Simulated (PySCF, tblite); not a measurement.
# C₆H₁₅BGe: geometry, infrared bands and NMR shifts

Aim: predict the infrared bands and NMR shifts of C₆H₁₅BGe (`C=[C](C)[GeH2][CH2]CBC`).

Programs: tblite 0.8.0 and PySCF 2.14.0, with density-fitted response routines of our own. Each step states its level of theory. These are calculated values for one molecule in the gas phase, unless marked as measured. Atoms count from 0, in the outputs and in this text.

**1. Starting geometry**

23 atoms, charge 0, multiplicity 1; geometry from: force field or distance geometry start.

Bonds of the start (Å): C0–C1 1.36, C1–C2 1.47, C1–Ge3 1.94, Ge3–C4 1.94, C4–C5 1.49, C5–B6 1.60, B6–C7 1.60, C0–H8 1.10, C0–H9 1.08, C2–H10 1.13, C2–H11 1.09, C2–H12 1.14, Ge3–H13 1.54, Ge3–H14 1.52, C4–H15 1.13, C4–H16 1.12, C5–H17 1.11, C5–H18 1.14, B6–H19 1.19, C7–H20 1.09, C7–H21 1.12, C7–H22 1.12.

**2. Optimising the geometry with GFN2-xTB**

Job settings and geometry (Å):

```
{"job": {"kind": "relax", "xc": "GFN2-xTB", "basis": "xTB"}, "charge": 0, "multiplicity": 1}
C     -2.808400    -1.310500     0.474100
C     -2.574800    -0.134300    -0.158900
C     -3.633500     0.876700    -0.333400
Ge    -0.766300     0.158800    -0.795300
C      0.324600     0.305300     0.805200
C      1.662800    -0.334400     0.691700
B      2.581700     0.264400    -0.475200
C      4.127300    -0.151500    -0.357200
H     -3.822700    -1.516300     0.853700
H     -2.007300    -2.022300     0.593400
H     -4.394100     0.401600    -1.028500
H     -3.260200     1.814000    -0.737200
H     -4.144800     1.024100     0.670300
H     -0.811800     1.459700    -1.625900
H     -0.385400    -0.998700    -1.703400
H      0.396400     1.382800     1.136400
H     -0.202900    -0.193600     1.657400
H      1.628300    -1.445200     0.631500
H      2.215300    -0.083600     1.653500
H      2.414900     1.408500    -0.752700
H      4.745400     0.709000    -0.113400
H      4.439700    -0.700700    -1.281400
H      4.271100    -0.886900     0.478200
```

Launch:

```bash
> OMP_NUM_THREADS=1 python probes_run.py task.json out
```

The driver reads the jobs from task.json and runs them one after another.

**Question.** This job is followed by: GFN2-xTB harmonic vibrations, gas phase; GIAO PBE0/pcSseg-1 NMR shielding, non-relativistic, gas phase. Predict these results of the whole session: strongest single infrared mode (GFN2-xTB); zero-point energy (GFN2-xTB); ¹³C shifts against TMS (PBE0/pcSseg-1); ¹H shifts against TMS (PBE0/pcSseg-1, means over atoms taken as alike); ⁷³Ge shifts against GeMe4 (PBE0/pcSseg-1); ¹¹B shifts against BF3·OEt2 (PBE0/pcSseg-1); surface potential, least and greatest.

The runs gave:

| quantity | value |
| --- | --- |
| strongest single infrared mode (GFN2-xTB) | 1976 cm⁻¹, 522 km/mol |
| zero-point energy (GFN2-xTB) | 116.3 kcal/mol |
| ¹³C shifts against TMS (PBE0/pcSseg-1) | 154.8, 131.8, 31.6, 28.3, 16.0, 14.2 ppm |
| ¹H shifts against TMS (PBE0/pcSseg-1, means over atoms taken as alike) | 8.04, 5.99, 5.59, 3.97, 2.12, 1.83, 1.41, 0.99 ppm |
| ⁷³Ge shifts against GeMe4 (PBE0/pcSseg-1) | -118 ppm |
| ¹¹B shifts against BF3·OEt2 (PBE0/pcSseg-1) | 92.7 ppm |
| surface potential, least and greatest | -0.67 V and 1.11 V |

**Reading.** The optimisation took 204 steps and gained 0.937 eV; among the close pairs (by a distance rule), C2–H12 changed most, from 1.136 to 1.088 Å. All 63 modes are real, so the xTB geometry is a minimum. The strongest single mode, at 1976 cm⁻¹, moves mainly H13 and H14. Unscaled tight-binding wavenumbers are off by several per cent, some by more. Its intensities can rank the bands wrongly. The most deshielded carbon is C1 (fully substituted alkene carbon), at 154.8 ppm: an sp2 carbon of a C=C bond. At PBE0/pcSseg-1: Shielding is most anisotropic at C1 (span 248 ppm, paramagnetic term -233 ppm). At PBE0/pcSseg-1, counted by nearest atom on the grid, the HOMO lies on C0, C1 about 32 % each; C4 7 %, the LUMO on B6 52 %; H19 14 %. Spin-orbit coupling is left out, which matters for shieldings and couplings at and beside the heavy atoms.

Wall time with 23 atoms in the input: PBE0/pcSseg-1 NMR shielding in PySCF, 93 s, on one thread of Arm Neoverse V1. The hosts were shared, so times are rough.
